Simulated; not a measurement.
# PPbBr (element-swapped structure): how the settings move a single-point run

Question: which choices in the input matter for PPbBr (element-swapped structure)?

Program: an electronic-structure code. Level of theory: reference: DFT r2SCAN, plane waves, PAW, scalar-relativistic, no spin polarisation. These are calculated values, not measurements.

### Step 1. Starting point

Symmetry: P4/nmm, No. 129, tetragonal system. Conventional cell: a = 4.305 Å, b = 4.305 Å, c = 7.816 Å, α = 90.00°, β = 90.00°, γ = 90.00°. Pb (site symmetry 4mm) is surrounded by 4 P at 2.64 Å and 5 Br at 3.28 to 3.56 Å. Br (site symmetry 4mm) is surrounded by 5 Pb at 3.28 to 3.56 Å. P (site symmetry -4m2) is surrounded by 4 Pb at 2.64 Å.

Structure file:

```cif
data_structure
_symmetry_space_group_name_H-M 'P4/nmm:1'
_symmetry_Int_Tables_number 129
_cell_length_a 4.3047
_cell_length_b 4.3047
_cell_length_c 7.8163
_cell_angle_alpha 90.000
_cell_angle_beta 90.000
_cell_angle_gamma 90.000
_cell_volume 144.84
loop_
_atom_site_label
_atom_site_type_symbol
_atom_site_symmetry_multiplicity
_atom_site_Wyckoff_symbol
_atom_site_fract_x
_atom_site_fract_y
_atom_site_fract_z
_atom_site_occupancy
Pb1 Pb 2 c 0.00000 0.50000 0.19500 1
Br1 Br 2 c 0.00000 0.50000 0.65000 1
P1 P 2 a 0.50000 0.50000 0.00000 1
```

### Step 2. Reference

The input, input.yaml:

```yaml
crystal:
  lattice:
    - [4.304655, 0.0, 0.0]
    - [0.0, 4.304655, 0.0]
    - [0.0, 0.0, 7.816347]
  atoms:
    - { symbol: Pb, position: [0.0, 0.5, 0.195] }
    - { symbol: Pb, position: [0.5, 0.0, 0.805] }
    - { symbol: Br, position: [0.0, 0.5, 0.65] }
    - { symbol: Br, position: [0.5, 0.0, 0.35] }
    - { symbol: P, position: [0.5, 0.5, 0.0] }
    - { symbol: P, position: [0.0, 0.0, 0.0] }
  symmetry: { tolerance: 0.0003 }
kpoints:
  mp_grid: { grid: [4, 4, 3], shift: [0, 0, 0] }
magnetization:
  spin_polarized: false
scf:
  occupations: { method: fermi_dirac }
hamiltonian:
  pseudopotentials: { kind: paw }
  xc: r2scan
basis:
  ecutwfc: 500
output:
  forces: true
  stress: true
  eigenvalues: true
```

Launch:

```bash
$ dft run input.yaml --threads 1 --pin off --max-ram 2560MiB --backend cpu --events-out ev --progress --plain --runs-dir out
```

The program printed, cut to the lines that bear on the results:

```text
Warning: RAYON_NUM_THREADS=1 ignored (pool sized by the plan → 1); use --threads N
[...]
Pseudopotentials: kind: paw
Pseudopotential: Pb, paw, valence charge 14, recommended cutoff 500 eV (meta_gga), Pb.paw
Pseudopotential: Br, paw, valence charge 7, recommended cutoff 500 eV (meta_gga), Br.paw
Pseudopotential: P, paw, valence charge 5, recommended cutoff 500 eV (meta_gga), P.paw
Functional definition: r2SCAN
[...]
Crystal: 6 atoms, lattice volume = 144.837 Å³
Basis set: ecut = 500 eV, 3693 PW (Γ), exchange–correlation on 128×128×240 points (64 copies of the dense FFT grid, shifted against one another)
Bands: 32, of which v1, the nominal top of the filled ones, is band 26 counted from 1 (25 counted from 0)
Symmetry: 16 space group operations
Space group: P4/nmm (ITA 129), of the structure as read, at distance tolerance 1.6e-3 Å
k-points: 12 of 48
[...]
SCF iter   1: F=—  HF=-30944.605687 eV  |F-HF|=—  |Δ(HF+E_count)|=         —  Δρ=7.82e-3  dr2=2.46e-1  dr2_τ=2.03e-2  ethr=1.77e-3  ⟨swp⟩=10.5  Hψ=2215  notcnv=0
[...]
SCF iter   8: F=-30944.623402 eV  HF=-30944.623402 eV  |F-HF|=7.46e-9  |Δ(HF+E_count)|=   1.18e-7  Δρ=4.45e-6  dr2=5.52e-8  dr2_τ=1.55e-9  ethr=1.92e-10  ⟨swp⟩=7.8  Hψ=2383  notcnv=0
[...]
SCF converged after 8 iterations
Free energy (F): -30944.623402 eV
[...]
E sigma→0 (E₀):  -30944.581657 eV
Entropy (-TS):   -0.083490 eV (-13.915 meV/atom)
Fermi energy:    7.394762 eV
[...]
--- Forces (eV/Å), atoms counted from 1 ---
  atom   1  Pb     0.00000000     0.00000000     3.02246775
  atom   2  Pb     0.00000000     0.00000000    -3.02246775
  atom   3  Br     0.00000000     0.00000000    -0.30171858
  atom   4  Br     0.00000000     0.00000000     0.30171858
  atom   5  P      0.00000000     0.00000000     0.00000000
  atom   6  P      0.00000000     0.00000000     0.00000000
[...]
--- Stress (GPa, compression-positive) ---
        8.756300       0.000000       0.000000
        0.000000       8.756300       0.000000
        0.000000       0.000000      13.145263
  P = ⅓ Tr σ = 10.2193 GPa (102.193 kbar)
--- Band table (eV; the first three rows and the last of 12) ---
[...]
```

Run time: 7.2 s. Hardware: 1 thread of Intel Xeon Platinum 8488C (Sapphire Rapids), shared host; peak memory 0.69 GiB.

### Step 3. Variant: preconditioner kerker_dos

Edit input.yaml of step 2 so:

```diff
@@ -19,2 +19,3 @@
   occupations: { method: fermi_dirac }
+  mixing: { preconditioner: kerker_dos }
 hamiltonian:
@@ -28 +29,5 @@
   eigenvalues: true
+  write_density: true
+  write_potential: true
+  elf: true
+  volumetric_format: npy
```

Launch:

```bash
$ dft run input.yaml --threads 1 --pin off --max-ram 2560MiB --backend cpu --events-out ev --progress --plain --runs-dir out
```

The program printed, cut to the lines that bear on the results:

```text
Warning: RAYON_NUM_THREADS=1 ignored (pool sized by the plan → 1); use --threads N
[...]
[... 5 set-up lines as earlier in the session ...]
[...]
Crystal: 6 atoms, lattice volume = 144.837 Å³
Basis set: ecut = 500 eV, 3693 PW (Γ), exchange–correlation on 128×128×240 points (64 copies of the dense FFT grid, shifted against one another)
Bands: 32, of which v1, the nominal top of the filled ones, is band 26 counted from 1 (25 counted from 0)
[... 2 set-up lines as earlier in the session ...]
k-points: 12 of 48
[...]
SCF iter   8: F=-30944.623402 eV  HF=-30944.623402 eV  |F-HF|=1.05e-9  |Δ(HF+E_count)|=   1.51e-9  Δρ=1.32e-6  dr2=2.88e-9  dr2_τ=2.08e-10  ethr=1.92e-10  ⟨swp⟩=14.6  Hψ=3187  notcnv=0
[...]
SCF converged after 8 iterations
Free energy (F): -30944.623402 eV
[...]
E sigma→0 (E₀):  -30944.581655 eV
Entropy (-TS):   -0.083493 eV (-13.916 meV/atom)
Fermi energy:    7.394729 eV
[...]
--- Forces (eV/Å), atoms counted from 1 ---
  atom   1  Pb     0.00000000     0.00000000     3.02251817
  atom   2  Pb     0.00000000     0.00000000    -3.02251817
  atom   3  Br     0.00000000     0.00000000    -0.30172791
  atom   4  Br     0.00000000     0.00000000     0.30172791
  atom   5  P     -0.00000000     0.00000000     0.00000000
  atom   6  P     -0.00000000     0.00000000     0.00000000
[...]
--- Stress (GPa, compression-positive) ---
        8.756032       0.000000       0.000000
        0.000000       8.756032       0.000000
        0.000000       0.000000      13.145177
  P = ⅓ Tr σ = 10.2191 GPa (102.191 kbar)
--- Band table (eV; the first three rows and the last of 12) ---
[...]
```

Run time: 8.4 s. Hardware: 1 thread of Intel Xeon Platinum 8488C (Sapphire Rapids), shared host; peak memory 0.7 GiB.

Same state: the changed mixing leaves the energy within 0.5 meV/atom.

### Step 4. Changing settings: mp_grid.grid [3, 3, 2], xc pbesol, accuracy high

Edit input.yaml of step 2 so:

```diff
@@ -14,3 +14,3 @@
 kpoints:
-  mp_grid: { grid: [4, 4, 3], shift: [0, 0, 0] }
+  mp_grid: { grid: [3, 3, 2], shift: [0, 0, 0] }
 magnetization:
@@ -21,3 +21,3 @@
   pseudopotentials: { kind: paw }
-  xc: r2scan
+  xc: pbesol
 basis:
@@ -28 +28,2 @@
   eigenvalues: true
+accuracy: high
```

Launch:

```bash
$ dft run input.yaml --threads 1 --pin off --max-ram 2560MiB --backend cpu --events-out ev --progress --plain --runs-dir out
```

The program printed, cut to the lines that bear on the results:

```text
Warning: RAYON_NUM_THREADS=1 ignored (pool sized by the plan → 1); use --threads N
[...]
[... 1 set-up line as earlier in the session ...]
Pseudopotential: Pb, paw, valence charge 14, recommended cutoff 420 eV (normal), Pb.paw
Pseudopotential: Br, paw, valence charge 7, recommended cutoff 420 eV (normal), Br.paw
Pseudopotential: P, paw, valence charge 5, recommended cutoff 420 eV (normal), P.paw
Functional definition: PBEsol
[...]
Crystal: 6 atoms, lattice volume = 144.837 Å³
Basis set: ecut = 500 eV, 3693 PW (Γ), exchange–correlation on 72×72×144 points (8 copies of the dense FFT grid, shifted against one another)
Bands: 32, of which v1, the nominal top of the filled ones, is band 26 counted from 1 (25 counted from 0)
[... 2 set-up lines as earlier in the session ...]
k-points: 6 of 18
[...]
SCF iter  11: F=-30461.940076 eV  HF=-30461.940076 eV  |F-HF|=1.09e-11  |Δ(HF+E_count)|=  6.18e-11  Δρ=1.28e-7  dr2=2.48e-11  ethr=1.00e-12  ⟨swp⟩=6.0  Hψ=840  notcnv=0
[...]
SCF converged after 11 iterations
Free energy (F): -30461.940076 eV
[...]
E sigma→0 (E₀):  -30461.899415 eV
Entropy (-TS):   -0.081322 eV (-13.554 meV/atom)
Fermi energy:    7.627180 eV
[...]
--- Forces (eV/Å), atoms counted from 1 ---
  atom   1  Pb     0.00000000     0.00000000     3.29971504
  atom   2  Pb     0.00000000     0.00000000    -3.29971504
  atom   3  Br     0.00000000     0.00000000     0.01708187
  atom   4  Br     0.00000000     0.00000000    -0.01708187
  atom   5  P      0.00000000     0.00000000     0.00000000
  atom   6  P      0.00000000     0.00000000     0.00000000
[...]
--- Stress (GPa, compression-positive) ---
        4.877215       0.000000       0.000000
        0.000000       4.877215       0.000000
        0.000000       0.000000      11.666210
  P = ⅓ Tr σ = 7.1402 GPa (71.402 kbar)
--- Band table (eV; the first three rows and the last of 6) ---
[...]
```

It took 2.9 s on 1 thread of Intel Xeon Platinum 8488C (Sapphire Rapids), shared host; peak memory 0.46 GiB.

Total energies don't compare across a change of functional; the pressure goes from 10.2 to 7.1 GPa and the largest force goes from 3.02 to 3.30 eV/Å. The k-point mesh and accuracy level changed too. Cost: 11 SCF cycles against 8, 2.9 s against 7.2 s.

### Step 5. Again, with mp_grid.grid [6, 6, 4], xc pbe

Edit input.yaml of step 2 so:

```diff
@@ -14,3 +14,3 @@
 kpoints:
-  mp_grid: { grid: [4, 4, 3], shift: [0, 0, 0] }
+  mp_grid: { grid: [6, 6, 4], shift: [0, 0, 0] }
 magnetization:
@@ -21,3 +21,3 @@
   pseudopotentials: { kind: paw }
-  xc: r2scan
+  xc: pbe
 basis:
```

Launch:

```bash
$ dft run input.yaml --threads 1 --pin off --max-ram 2560MiB --backend cpu --events-out ev --progress --plain --runs-dir out
```

The program printed:

```text
Warning: RAYON_NUM_THREADS=1 ignored (pool sized by the plan → 1); use --threads N
Engine: dft, x86_64-unknown-linux-gnu
[... 4 set-up lines as earlier in the session ...]
Functional definition: PBE
  parameter kappa = 0.804
  parameter beta = 0.06672455060314922
  exchange = pbe_x(kappa = kappa, mu = beta*pi^2/3)
  correlation = pbe_c(beta = beta)
Crystal: 6 atoms, lattice volume = 144.837 Å³
Basis set: ecut = 500 eV, 3693 PW (Γ), exchange–correlation on 64×64×120 points (8 copies of the dense FFT grid, shifted against one another)
Bands: 32, of which v1, the nominal top of the filled ones, is band 26 counted from 1 (25 counted from 0)
[... 2 set-up lines as earlier in the session ...]
k-points: 30 of 144
Non-local potential: Pb, projectors of the file, l = 0: 2, l = 1: 2, l = 2: 2, l = 3: 2
Non-local potential: Br, projectors of the file, l = 0: 2, l = 1: 2, l = 2: 2
Non-local potential: P, projectors of the file, l = 0: 2, l = 1: 2, l = 2: 2
PAW form: soft (Blöchl's): semilocal exchange-correlation on the pseudo side does not see the compensation charge
PAW one-centre angular grid: Pb, 590 points (default); XC on 64 Gauss nodes
PAW one-centre angular grid: Br, 110 points (default); XC on 64 Gauss nodes
PAW one-centre angular grid: P, 110 points (default); XC on 64 Gauss nodes
Initial density: superposition of atomic densities (neutral atoms: chi_scale 0, normalization atom), corrected by the library's trained network
Initial wavefunctions: pseudopotential atomic-orbital guess
Functional: x = pbe(κ = 0.804, μ = 0.2195149727645171), c = pbe(β = 0.06672455060314922)
SCF iter   1: F=—  HF=-30889.014583 eV  |F-HF|=—  |Δ(HF+E_count)|=         —  Δρ=3.47e-3  dr2=4.83e-2  ethr=1.77e-3  ⟨swp⟩=10.9  Hψ=5876  notcnv=0
preconditioner: auto → Kerker (q_TF=auto, 2.300 Å⁻¹)  [metal: Δε(μ)=0.016 eV  Ē_g=12.815 eV  σ=0.100 eV  W_gap=0.04  n_scr=36 (ndim 8)  ℏωp=22.2 eV  f_vac=0.003  D(μ)=3.01/eV (n_scr^D=16)]
SCF iter   2: F=—  HF=-30889.012602 eV  |F-HF|=—  |Δ(HF+E_count)|=   1.98e-3  Δρ=1.84e-3  dr2=1.04e-2  ethr=9.30e-5  ⟨swp⟩=2.3  Hψ=1652  notcnv=0
SCF iter   3: F=—  HF=-30889.011679 eV  |F-HF|=—  |Δ(HF+E_count)|=   9.23e-4  Δρ=4.45e-4  dr2=1.16e-3  ethr=2.01e-5  ⟨swp⟩=2.4  Hψ=1453  notcnv=0
SCF iter   4: F=—  HF=-30889.011591 eV  |F-HF|=—  |Δ(HF+E_count)|=   8.75e-5  Δρ=1.70e-4  dr2=1.17e-4  ethr=2.23e-6  ⟨swp⟩=2.3  Hψ=1402  notcnv=0
SCF iter   5: F=—  HF=-30889.011592 eV  |F-HF|=—  |Δ(HF+E_count)|=   7.77e-7  Δρ=3.31e-5  dr2=4.48e-6  ethr=2.25e-7  ⟨swp⟩=2.2  Hψ=1507  notcnv=0
SCF iter   6: F=—  HF=-30889.011590 eV  |F-HF|=—  |Δ(HF+E_count)|=   1.69e-6  Δρ=1.22e-5  dr2=3.61e-7  ethr=8.62e-9  ⟨swp⟩=2.4  Hψ=1555  notcnv=0
SCF iter   7: F=-30889.011591 eV  HF=-30889.011591 eV  |F-HF|=2.25e-8  |Δ(HF+E_count)|=   1.54e-7  Δρ=3.95e-6  dr2=8.02e-8  ethr=1.92e-10  ⟨swp⟩=9.3  Hψ=5182  notcnv=0
SCF 1 converged in 7 iterations: F = -30889.011591 eV  dr2 = 8.02e-8
SCF converged after 7 iterations
Free energy (F): -30889.011591 eV
Harris-Foulkes:  -30889.011591 eV  (|F-HF|=2.25e-8)
Internal energy: -30888.902446 eV  (E = F + TS)
E sigma→0 (E₀):  -30888.957018 eV
Entropy (-TS):   -0.109144 eV (-18.191 meV/atom)
Fermi energy:    7.633181 eV
--- Per-component energies (eV) ---
  E_band       = -99.182331
  E_kinetic    = 991.504212
  E_local      = -3055.281735  (includes V_loc(G=0)·N_el)
  E_nonlocal   = 911.310181
  E_hartree    = 1179.554972
  E_xc         = -1094.028052
  E_vxc        = -594.614986  (∫ρ·V_xc dr)
  E_paw        = -26445.737996  (= ΣΔE_a)
  E_vpaw       = -711.217089  (= ΣTr[D̂ρ^β])
  E_aug_tail   = 0.000038  (compensation charges beyond the density's cutoff)
  E_ewald      = -3376.224068
  E_smearing   = -0.109144  (= −TS)
  E_closure    = -0.000000  (closes the sum)
  Σ components = -30889.011591   (vs F -30889.011591, Δ=0.00e0)
--- Forces (eV/Å), atoms counted from 1 ---
  atom   1  Pb     0.00000000     0.00000000     3.15545940
  atom   2  Pb     0.00000000     0.00000000    -3.15545940
  atom   3  Br     0.00000000     0.00000000    -0.25108001
  atom   4  Br     0.00000000     0.00000000     0.25108001
  atom   5  P      0.00000000     0.00000000     0.00000000
  atom   6  P      0.00000000     0.00000000     0.00000000
  max |Σ_I F_I| component: 5.55e-17 eV/Å
--- Stress (GPa, compression-positive) ---
        9.837446       0.000000       0.000000
        0.000000       9.837446       0.000000
        0.000000       0.000000      13.493740
  P = ⅓ Tr σ = 11.0562 GPa (110.562 kbar)
--- Band table (eV; the first three rows and the last of 30) ---
  k-point 0: bands = ["-8.8624", "-8.7921", "-8.7921", "-8.7754", "-8.7222", "-8.7222", "-8.7153", "-8.6801", "-8.6474", "-8.6277", "-6.8380", "-6.1142", "-5.3054", "-1.0068", "-0.1883", "3.2338", "3.2338", "3.5098", "5.4108", "5.8570", "5.8776", "5.8776", "6.0229", "6.0229", "7.5267", "7.7755", "8.2992", "8.2992", "10.0368", "11.6089", "11.6089", "11.6722"]
  k-point 1: bands = ["-8.8623", "-8.7917", "-8.7917", "-8.7755", "-8.7226", "-8.7226", "-8.7114", "-8.6829", "-8.6473", "-8.6277", "-6.7599", "-6.2626", "-5.2471", "-0.9293", "-0.1883", "3.2638", "3.2638", "3.3371", "5.0755", "5.4822", "5.4822", "6.2417", "6.4257", "6.4257", "7.5216", "8.3054", "8.3054", "8.3124", "9.3878", "11.5791", "11.5791", "11.8010"]
  k-point 2: bands = ["-8.8622", "-8.7913", "-8.7913", "-8.7756", "-8.7230", "-8.7230", "-8.7064", "-8.6870", "-8.6473", "-8.6278", "-6.5772", "-6.5047", "-5.1997", "-0.8475", "-0.1883", "3.1726", "3.2960", "3.2960", "4.8362", "5.2874", "5.2874", "6.6268", "6.6268", "6.6990", "7.5165", "8.3115", "8.3115", "8.7348", "8.8227", "11.5511", "11.5511", "11.7834"]
  k-point 29: bands = ["-8.9103", "-8.9103", "-8.7289", "-8.7289", "-8.7189", "-8.7189", "-8.6926", "-8.6926", "-8.6547", "-8.6547", "-5.9999", "-5.9999", "-2.4469", "-2.4469", "-1.3800", "-1.3800", "3.1314", "3.1314", "4.9179", "4.9179", "5.5796", "5.5796", "5.7456", "5.7456", "6.5060", "6.5060", "10.2498", "10.2498", "12.9531", "12.9531", "13.0879", "13.0879"]
```

Wall time 7.5 s (1 thread of Intel Xeon Platinum 8488C (Sapphire Rapids), shared host); peak memory 0.51 GiB.

A change of functional puts the total energy on another scale; the pressure goes from 10.2 to 11.1 GPa and the largest force goes from 3.02 to 3.16 eV/Å. The k-point mesh changed too.

### Step 6. The same system, input altered

Edit input.yaml of step 2 so:

```diff
@@ -14,3 +14,3 @@
 kpoints:
-  mp_grid: { grid: [4, 4, 3], shift: [0, 0, 0] }
+  mp_grid: { grid: [1, 1, 1], shift: [0, 0, 0] }
 magnetization:
@@ -22,2 +22,3 @@
   xc: r2scan
+  dispersion: d4
 basis:
```

Launch:

```bash
$ dft run input.yaml --threads 1 --pin off --max-ram 2560MiB --backend cpu --events-out ev --progress --plain --runs-dir out
```

The program printed, cut to the lines that bear on the results:

```text
Warning: RAYON_NUM_THREADS=1 ignored (pool sized by the plan → 1); use --threads N
[...]
[... 5 set-up lines as earlier in the session ...]
[...]
Crystal: 6 atoms, lattice volume = 144.837 Å³
Basis set: ecut = 500 eV, 3693 PW (Γ), exchange–correlation on 128×128×240 points (64 copies of the dense FFT grid, shifted against one another)
Bands: 32, of which v1, the nominal top of the filled ones, is band 26 counted from 1 (25 counted from 0)
[... 2 set-up lines as earlier in the session ...]
k-points: 1
[...]
SCF iter   8: F=-30938.679369 eV  HF=-30938.679369 eV  |F-HF|=2.13e-8  |Δ(HF+E_count)|=   3.79e-7  Δρ=5.70e-6  dr2=3.89e-8  dr2_τ=3.27e-9  ethr=1.92e-10  ⟨swp⟩=9.0  Hψ=170  notcnv=0
[...]
SCF converged after 8 iterations
Free energy (F): -30938.679369 eV
[...]
E sigma→0 (E₀):  -30938.577254 eV
Entropy (-TS):   -0.204229 eV (-34.038 meV/atom)
Fermi energy:    7.952483 eV
[...]
--- Forces (eV/Å), atoms counted from 1 ---
  atom   1  Pb     0.00000000     0.00000000     8.09709833
  atom   2  Pb     0.00000000     0.00000000    -8.09709833
  atom   3  Br     0.00000000     0.00000000     0.67000497
  atom   4  Br     0.00000000    -0.00000000    -0.67000497
  atom   5  P      0.00000000     0.00000000    -0.00000000
  atom   6  P      0.00000000    -0.00000000    -0.00000000
[...]
--- Stress (GPa, compression-positive) ---
       18.755257       0.000000       0.000000
        0.000000      18.755257       0.000000
        0.000000       0.000000      17.352387
  P = ⅓ Tr σ = 18.2876 GPa (182.876 kbar)
--- Band table (eV) ---
[...]
```

Wall time 3.1 s (1 thread of Intel Xeon Platinum 8488C (Sapphire Rapids), shared host); peak memory 0.59 GiB.

### Step 7. A look at that input

The run converged and reported no error. It gives a largest force of 8.1 eV/Å, far from the sound run.

The suspect setting: kpoints.mp_grid.grid is [1, 1, 1]. The zone is sampled at a single point, which suits only large cells or molecules.

To undo it: set kpoints.mp_grid.grid to [4, 4, 3].

Changing the k-point mesh and dispersion term moves the energy by +990.7 meV/atom, and the pressure goes from 10.2 to 18.3 GPa, a gap of 0.44 eV opens on the mesh and the largest force goes from 3.02 to 8.10 eV/Å. The dispersion term itself accounts for -136.7 meV/atom of it. A gap read on a mesh depends on which points the mesh holds, so that change can be sampling alone. Cost: 3.1 s against 7.2 s.

### Step 8. Side by side

| run | ending | energy change | pressure (GPa) | gap (eV) | force (eV/Å) | cycles | time |
| --- | --- | --- | --- | --- | --- | --- | --- |
| reference | converged | 0 | 10.2 | 0.00 | 3.02 | 8 | 7.2 s |
| 1: preconditioner kerker_dos | converged | 0.0 meV/atom | 10.2 | 0.00 | 3.02 | 8 | 8.4 s |
| 2: mp_grid.grid [3, 3, 2], xc pbesol, accuracy high | converged | not comparable | 7.1 | 0.00 | 3.30 | 11 | 2.9 s |
| 3: mp_grid.grid [6, 6, 4], xc pbe | converged | not comparable | 11.1 | 0.00 | 3.16 | 7 | 7.5 s |
| 4: mp_grid.grid [1, 1, 1], dispersion d4 | converged | +990.7 meV/atom (with the dispersion term) | 18.3 | 0.44 | 8.10 | 8 | 3.1 s |

Times don't compare one to one where runs were asked for different outputs or read a saved state (see the inputs); cycles may leave out searches for a lower state.

Residual by cycle in the longest SCF loop of each run; runs are numbered as in the table. The quantity is the density residual dr2, in eV.

| cycle | reference | run 1 | run 2 | run 3 | run 4 |
| --- | --- | --- | --- | --- | --- |
| 1 | 0.246 | 0.246 | 0.131 | 0.0483 | 0.903 |
| 2 | 0.0592 | 0.0158 | 0.0465 | 0.0104 | 0.16 |
| 3 | 0.00539 | 0.00243 | 0.00179 | 0.00116 | 0.0425 |
| 4 | 6.8e-4 | 9.3e-5 | 5.1e-4 | 1.2e-4 | 0.00119 |
| 5 | 1.5e-4 | 1.3e-5 | 3.5e-5 | 4.5e-6 | 1.9e-4 |
| 6 | 2.0e-5 | 1.3e-6 | 8.4e-6 | 3.6e-7 | 1.0e-5 |
| 7 | 1.9e-6 | 1.3e-7 | 6.3e-7 | 8.0e-8 | 7.5e-7 |
| 8 | 5.5e-8 | 2.9e-9 | 1.3e-7 | - | 3.9e-8 |
| 9 | - | - | 7.3e-9 | - | - |
| 10 | - | - | 2.8e-10 | - | - |
| 11 | - | - | 2.5e-11 | - | - |

«preconditioner kerker_dos» leaves the energy as it was. The pressure spans 10.2 to 11.1 GPa over the reference and the converged variants that are taken as comparable (the table has all).

Caveats on the reference run: its mesh is coarse for a cell with so small a gap or none; the cell is far from equilibrium (10 GPa, forces up to 3.0 eV/Å), so its values aren't those of the relaxed material; the structure is made up and not relaxed.
